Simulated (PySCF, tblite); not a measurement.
**CH₁₀GeO₂Si₂: geometry, infrared bands and NMR shifts**

What infrared bands and NMR shifts should CH₁₀GeO₂Si₂ (`[SiH3]O[SiH2]C[O][GeH3]`) show?

The runs use tblite 0.8.0 and PySCF 2.14.0, with density-fitted response routines of our own; the level of theory stands in each step. All values are computed, except where a source is named. Atoms count from 0, in the outputs and in this text.

### Step 1. The starting structure

16 atoms, charge 0, multiplicity 1; geometry from: force field or distance geometry start.

Bonds of the start (Å): Si0–O1 1.71, O1–Si2 1.72, Si2–C3 1.86, C3–O4 1.39, O4–Ge5 1.80, Si0–H6 1.47, Si0–H7 1.49, Si0–H8 1.47, Si2–H9 1.47, Si2–H10 1.47, C3–H11 1.12, C3–H12 1.14, Ge5–H13 1.54, Ge5–H14 1.56, Ge5–H15 1.55.

### Step 2. Geometry optimisation with GFN2-xTB

Job settings and geometry (Å):

```
{"job": {"kind": "relax", "xc": "GFN2-xTB", "basis": "xTB"}, "charge": 0, "multiplicity": 1}
Si     3.090300     0.209900     0.257000
O      1.778900    -0.802100     0.662500
Si     0.334500    -0.290400    -0.111600
C     -1.008100    -1.047600     0.927200
O     -1.861100    -0.102600     1.482700
Ge    -2.588200     0.738300     0.066500
H      4.376100    -0.420500     0.589400
H      2.913300     1.486600     1.000900
H      2.983100     0.489700    -1.177900
H      0.181100     1.175400    -0.106200
H      0.333900    -0.791900    -1.491900
H     -1.545200    -1.781500     0.277400
H     -0.601100    -1.654000     1.796700
H     -1.570600     0.664100    -1.086100
H     -2.958300     2.185900     0.501900
H     -3.866000    -0.050600    -0.332400
```

Launch:

```bash
$ OMP_NUM_THREADS=1 python probes_run.py task.json out
```

This one command runs all jobs of the session in turn.

The log of the run:

```text
step      E/eV     max force
  0    -566.78614    2.581
  1    -567.07514    1.564
  2    -567.21296    0.885
  3    -567.27900    0.847
  4    -567.36443    0.465
  5    -567.39054    0.475
  6    -567.46488    0.693
  7    -567.50969    0.647
  8    -567.54691    0.443
  9    -567.56870    0.460
 10    -567.59190    0.482
 11    -567.61818    0.453
 12    -567.64883    0.435
 13    -567.67716    0.497
 14    -567.70178    0.409
 15    -567.71785    0.313
 16    -567.72675    0.243
 17    -567.73462    0.211
 18    -567.74410    0.339
 19    -567.75706    0.413
 20    -567.77264    0.365
 21    -567.78603    0.251
 22    -567.79468    0.247
 23    -567.80170    0.287
 24    -567.81040    0.302
 25    -567.81925    0.206
 26    -567.82688    0.205
 27    -567.83368    0.222
 28    -567.84072    0.202
 29    -567.84789    0.243
 30    -567.85442    0.203
 31    -567.86004    0.175
 32    -567.86579    0.244
 33    -567.87352    0.293
 34    -567.88411    0.297
 35    -567.89602    0.266
 36    -567.90566    0.202
 37    -567.91193    0.173
 38    -567.91095    0.303
 39    -567.91981    0.194
 40    -567.92294    0.123
 41    -567.92771    0.088
 42    -567.92878    0.086
 43    -567.93099    0.125
 44    -567.93234    0.141
 45    -567.93445    0.113
 46    -567.93596    0.094
 47    -567.93766    0.087
 48    -567.93948    0.107
 49    -567.94144    0.127
 50    -567.94319    0.122
 51    -567.94450    0.104
 52    -567.94545    0.081
 53    -567.94623    0.099
 54    -567.94707    0.073
 55    -567.94829    0.072
 56    -567.94923    0.056
 57    -567.95037    0.085
 58    -567.95134    0.078
 59    -567.95204    0.074
 60    -567.95269    0.061
 61    -567.95336    0.080
 62    -567.95467    0.081
 63    -567.95558    0.062
 64    -567.95652    0.073
 65    -567.95793    0.091
 66    -567.95985    0.119
 67    -567.96226    0.113
 68    -567.96429    0.112
 69    -567.96540    0.127
 70    -567.96616    0.152
 71    -567.96780    0.105
 72    -567.96972    0.076
 73    -567.97285    0.101
 74    -567.97456    0.093
 75    -567.97560    0.073
 76    -567.97649    0.056
 77    -567.97672    0.045
 78    -567.97691    0.037
 79    -567.97714    0.034
 80    -567.97738    0.034
 81    -567.97768    0.036
 82    -567.97794    0.037
 83    -567.97808    0.025
 84    -567.97815    0.025
 85    -567.97823    0.026
 86    -567.97838    0.031
 87    -567.97863    0.048
 88    -567.97899    0.060
 89    -567.97942    0.060
 90    -567.97984    0.054
 91    -567.98033    0.057
 92    -567.98113    0.077
 93    -567.98271    0.166
 94    -567.98506    0.252
 95    -567.98984    0.236
 96    -567.99474    0.278
 97    -567.98989    0.490
 98    -568.00087    0.176
 99    -568.00216    0.146
100    -568.00555    0.188
101    -568.01166    0.164
102    -568.01571    0.156
103    -568.01959    0.179
104    -568.02153    0.131
105    -568.02381    0.103
106    -568.02784    0.111
107    -568.03143    0.130
108    -568.03550    0.116
109    -568.03802    0.100
110    -568.04010    0.090
111    -568.04211    0.098
112    -568.04462    0.104
113    -568.04728    0.119
114    -568.04960    0.104
115    -568.05128    0.086
116    -568.05254    0.071
117    -568.05328    0.049
118    -568.05381    0.056
119    -568.05416    0.045
120    -568.05447    0.040
121    -568.05477    0.038
122    -568.05505    0.039
123    -568.05538    0.046
124    -568.05581    0.054
125    -568.05628    0.044
126    -568.05663    0.029
127    -568.05683    0.028
128    -568.05695    0.023
129    -568.05706    0.023
130    -568.05718    0.023
131    -568.05728    0.024
132    -568.05736    0.025
133    -568.05740    0.018
134    -568.05742    0.010
```

Relaxation path: (not every step is listed)

```
step  energy from step 0 (eV)  largest force (eV/Å)
   0                   0.0000                2.5807
   1                  -0.2890                1.5643
   2                  -0.4268                0.8848
   3                  -0.4929                0.8473
   4                  -0.5783                0.4654
   5                  -0.6044                0.4748
   6                  -0.6787                0.6927
   7                  -0.7235                0.6470
   8                  -0.7608                0.4435
  20                  -0.9865                0.3652
  32                  -1.0796                0.2435
  44                  -1.1462                0.1408
  56                  -1.1631                0.0565
  68                  -1.1781                0.1123
  80                  -1.1912                0.0336
  92                  -1.1950                0.0772
 104                  -1.2354                0.1312
 116                  -1.2664                0.0712
 128                  -1.2708                0.0226
 129                  -1.2709                0.0234
 130                  -1.2710                0.0234
 131                  -1.2711                0.0245
 132                  -1.2712                0.0249
 133                  -1.2713                0.0180
 134                  -1.2713                0.0099
```

Close pairs (by a distance rule), those that changed most:

```csv
bond,before (Å),after (Å),change (Å)
O1–Si2,1.717,1.616,-0.101
Si0–O1,1.705,1.624,-0.082
O4–Ge5,1.800,1.734,-0.067
Ge5–H15,1.554,1.489,-0.065
Ge5–H14,1.556,1.507,-0.049
Si2–C3,1.859,1.901,+0.042
C3–H12,1.136,1.097,-0.038
Ge5–H13,1.539,1.504,-0.035
```

The end geometry stands in the next job.

### Step 3. Vibrational analysis with GFN2-xTB

Job settings and geometry (Å):

```
{"job": {"kind": "ir", "xc": "GFN2-xTB", "basis": "xTB"}, "charge": 0, "multiplicity": 1}
Si     3.450615    -0.031791     0.304563
O      1.836402    -0.205586     0.286287
Si     0.346791     0.079000    -0.272414
C     -0.807700    -0.803060     0.952765
O     -2.175256    -0.818724     0.564630
Ge    -3.131241     0.491500    -0.047578
H      3.938837    -1.295903     0.843935
H      3.741514     1.112762     1.164477
H      3.898850     0.206450    -1.065595
H      0.124381     1.530156    -0.260535
H      0.234490    -0.480568    -1.621148
H     -0.522073    -1.854224     1.069940
H     -0.720533    -0.343360     1.945246
H     -2.587148     1.004751    -1.352686
H     -3.197758     1.624026     0.944216
H     -4.437768    -0.206486    -0.200029
```

The log of the run:

```text
mode    cm-1     km/mol
  1      -7.3      0.03
  2      35.5      0.08
  3      38.5      0.59
  4      61.1      0.54
  5      80.7      3.08
  6     128.4      2.33
  7     155.6      3.98
  8     167.6      5.96
  9     317.2      1.61
 10     467.4     35.51
 11     506.2    129.45
 12     566.3     77.09
 13     573.7     38.19
 14     595.8     17.45
 15     613.0    175.64
 16     620.8     71.81
 17     624.7     23.62
 18     719.6      7.24
 19     739.8    719.56
 20     761.1    102.33
 21     767.8     45.74
 22     774.6    260.03
 23     778.5     65.08
 24     782.7    390.42
 25     800.2    250.95
 26     821.0    156.67
 27     837.0    227.91
 28    1065.6    130.15
 29    1096.6    664.25
 30    1196.5     14.00
 31    1274.4      1.23
 32    1465.8      3.09
 33    1910.7    122.85
 34    1968.5    518.52
 35    2087.3    400.57
 36    2197.3    299.84
 37    2235.5    130.38
 38    2262.7    471.72
 39    2276.2    303.90
 40    2296.0    147.27
 41    2874.0     55.02
 42    2915.8     45.40
```

The strongest bands and the atoms that carry them (share of the mass-weighted mode):

| cm⁻¹ | km/mol | atoms |
| --- | --- | --- |
| 740 | 719.6 | H10 24 %, H9 22 %, H15 15 %, Si2 11 % |
| 783 | 390.4 | H8 31 %, H7 28 % |
| 1097 | 664.2 | O1 78 %, Si2 11 % |
| 1968 | 518.5 | H13 62 %, H14 36 % |
| 2087 | 400.6 | H15 93 % |
| 2197 | 299.8 | H9 91 % |
| 2263 | 471.7 | H8 53 %, H7 40 % |
| 2276 | 303.9 | H7 49 %, H8 34 %, H6 13 % |

### Step 4. Shielding tensors: PBE0/pcSseg-1

The job, as its differences from that of step 3:

```diff
@@ -1,2 +1,2 @@
-{"job": {"kind": "ir", "xc": "GFN2-xTB", "basis": "xTB"}, "charge": 0, "multiplicity": 1}
+{"job": {"kind": "nmr", "xc": "PBE0", "basis": "pcSseg-1"}, "charge": 0, "multiplicity": 1}
 Si     3.450615    -0.031791     0.304563
```

With the program's defaults for keys left out, this is: GIAO PBE0/pcSseg-1 NMR shielding, non-relativistic, gas phase.

The log of the run:

```text
coarse grid: 60504 points
cycle   1  E = -2849.4125617151  dE = -1.247e-01  |g| = 1.300e+00  |ddm| = 3.671e+00
cycle   2  E = -2848.9877907567  dE =  4.248e-01  |g| = 1.953e+00  |ddm| = 2.214e+00
cycle   3  E = -2849.6115832171  dE = -6.238e-01  |g| = 2.670e-01  |ddm| = 1.699e+00
cycle   4  E = -2849.6227421363  dE = -1.116e-02  |g| = 8.660e-02  |ddm| = 2.056e-01
cycle   5  E = -2849.6234967185  dE = -7.546e-04  |g| = 2.736e-02  |ddm| = 6.935e-02
cycle   6  E = -2849.6236239126  dE = -1.272e-04  |g| = 7.604e-03  |ddm| = 2.352e-02
cycle   7  E = -2849.6236319018  dE = -7.989e-06  |g| = 1.067e-03  |ddm| = 5.428e-03
final grid: 124240 points
cycle   8  E = -2849.6236422709  dE = -3.836e-09  |g| = 1.160e-03  |ddm| = 2.073e-03
cycle   9  E = -2849.6236420957  dE =  1.752e-07  |g| = 1.546e-03  |ddm| = 1.924e-03
cycle  10  E = -2849.6236425140  dE = -4.183e-07  |g| = 1.653e-04  |ddm| = 1.106e-03
cycle  11  E = -2849.6236425189  dE = -4.934e-09  |g| = 4.448e-05  |ddm| = 1.635e-04
cycle  12  E = -2849.6236425192  dE = -2.879e-10  |g| = 4.003e-06  |ddm| = 2.529e-05
converged SCF energy = -2849.6236425192

GIAO shielding tensors (ppm)
atom      isotropic    diamagn.    paramagn.     s11        s22        s33       span
  0 Si     389.166     879.880    -490.714    350.843    356.448    460.208    109.365
  1 O      337.110     399.993     -62.883    261.664    368.836    380.830    119.165
  2 Si     378.064     881.550    -503.486    352.264    363.261    418.668     66.404
  3 C      126.048     252.486    -126.438     89.319    100.088    188.736     99.417
  4 O      368.436     400.473     -32.037    307.322    387.501    410.486    103.164
  5 Ge    1406.472    2756.398   -1349.926   1279.429   1300.200   1639.786    360.357
  6 H       26.689      28.737      -2.048     22.997     25.163     31.907      8.909
  7 H       26.629      29.002      -2.373     23.073     25.182     31.631      8.558
  8 H       26.610      28.875      -2.265     23.188     25.145     31.497      8.309
  9 H       26.336      31.948      -5.612     22.038     27.186     29.783      7.745
 10 H       26.429      31.317      -4.888     22.618     26.639     30.030      7.412
 11 H       27.420      31.283      -3.863     22.791     26.599     32.870     10.079
 12 H       27.635      32.007      -4.372     23.121     26.664     33.120      9.999
 13 H       26.801      29.314      -2.513     19.707     23.634     37.062     17.355
 14 H       26.808      28.865      -2.057     20.689     22.422     37.312     16.622
 15 H       27.171      28.370      -1.200     20.042     22.694     38.776     18.734
```

Wall time 71 s (1 thread of Intel Xeon at 2.70GHz, shared host); peak memory 0.89 GiB.

The references, computed at this level on geometries of the same kind, shield at (ppm): ¹H TMS 31.72, ¹³C TMS 186.9, ²⁹Si TMS 349.2, ¹⁷O H2O 336.1, ⁷³Ge GeMe4 1331. Their shielding less the atom's gives the shift. The references are single molecules in the gas phase, so shifts against H2O, NH3, PH3, H3PO4 or CFCl3 are not on the usual liquid scales and can be off by tens of ppm. Atoms listed in one row are averaged.

| atoms | environment | σ (ppm) | δ (ppm) |
| --- | --- | --- | --- |
| C3 | sp3 CH2 bonded to O and Si | 126.0 | 60.9 |
| H9, H10 | hydrogen on a silicon bonded to C, O | 26.38 | 5.33 |
| H6, H7, H8 | hydrogen on a silicon bonded to O | 26.64 | 5.07 |
| H13, H14, H15 | hydrogen on a germanium bonded to O | 26.93 | 4.79 |
| H11, H12 | hydrogen on an sp3 CH2 bonded to O and Si | 27.53 | 4.19 |
| Si2 | silicon bonded to C, O, 2 H | 378.1 | -28.9 |
| Si0 | silicon bonded to O, 3 H | 389.2 | -40.0 |
| O1 | oxygen bonded to 2 Si | 337.1 | -1.0 |
| O4 | oxygen bonded to C, Ge | 368.4 | -32.4 |
| Ge5 | germanium bonded to O, 3 H | 1406 | -76 |

Charges from the same density, by scheme (e):

```
atoms  Mulliken    IAO  Hirshfeld  ESP fit
  Si0      0.74   0.89       0.40     0.61
   O1     -0.73  -0.89      -0.30    -0.52
  Si2      0.82   1.00       0.39     0.71
   C3     -0.19  -0.34      -0.09    -0.21
   O4     -0.72  -0.62      -0.25    -0.40
  Ge5      0.51   0.73       0.38     0.48
```

Mayer bond orders: Si0–O1 0.92, O1–Si2 0.93, Si2–C3 0.91, C3–O4 0.86, O4–Ge5 0.84.

### Step 5. What came out

| quantity | value |
| --- | --- |
| strongest single infrared mode (GFN2-xTB) | 740 cm⁻¹, 720 km/mol |
| zero-point energy (GFN2-xTB) | 60.7 kcal/mol |
| ¹³C shifts against TMS (PBE0/pcSseg-1) | 60.9 ppm |
| ¹H shifts against TMS (PBE0/pcSseg-1, means over atoms taken as alike) | 5.33, 5.07, 4.79, 4.19 ppm |
| ²⁹Si shifts against TMS (PBE0/pcSseg-1) | -28.9, -40.0 ppm |
| ¹⁷O shifts against H2O (PBE0/pcSseg-1) | -1.0, -32.4 ppm |
| ⁷³Ge shifts against GeMe4 (PBE0/pcSseg-1) | -76 ppm |

In words: Relaxing lowered the energy by 1.271 eV in 134 steps; the close pair that moved most is O1–Si2, from 1.717 to 1.616 Å. The lowest mode is slightly imaginary (7i cm⁻¹), a soft motion within the noise of the Hessian, so the minimum is not strictly shown. The strongest single mode, at 740 cm⁻¹, is carried by H10, H9, H15, Si2. GFN2-xTB is a fitted tight-binding method: band positions and strengths are rough. Its intensities can rank the bands wrongly. At PBE0/pcSseg-1: The largest span, 360 ppm, is at Ge5, where the paramagnetic term is -1350 ppm. Spin-orbit coupling is left out, which matters for shieldings and couplings at and beside the heavy atoms.
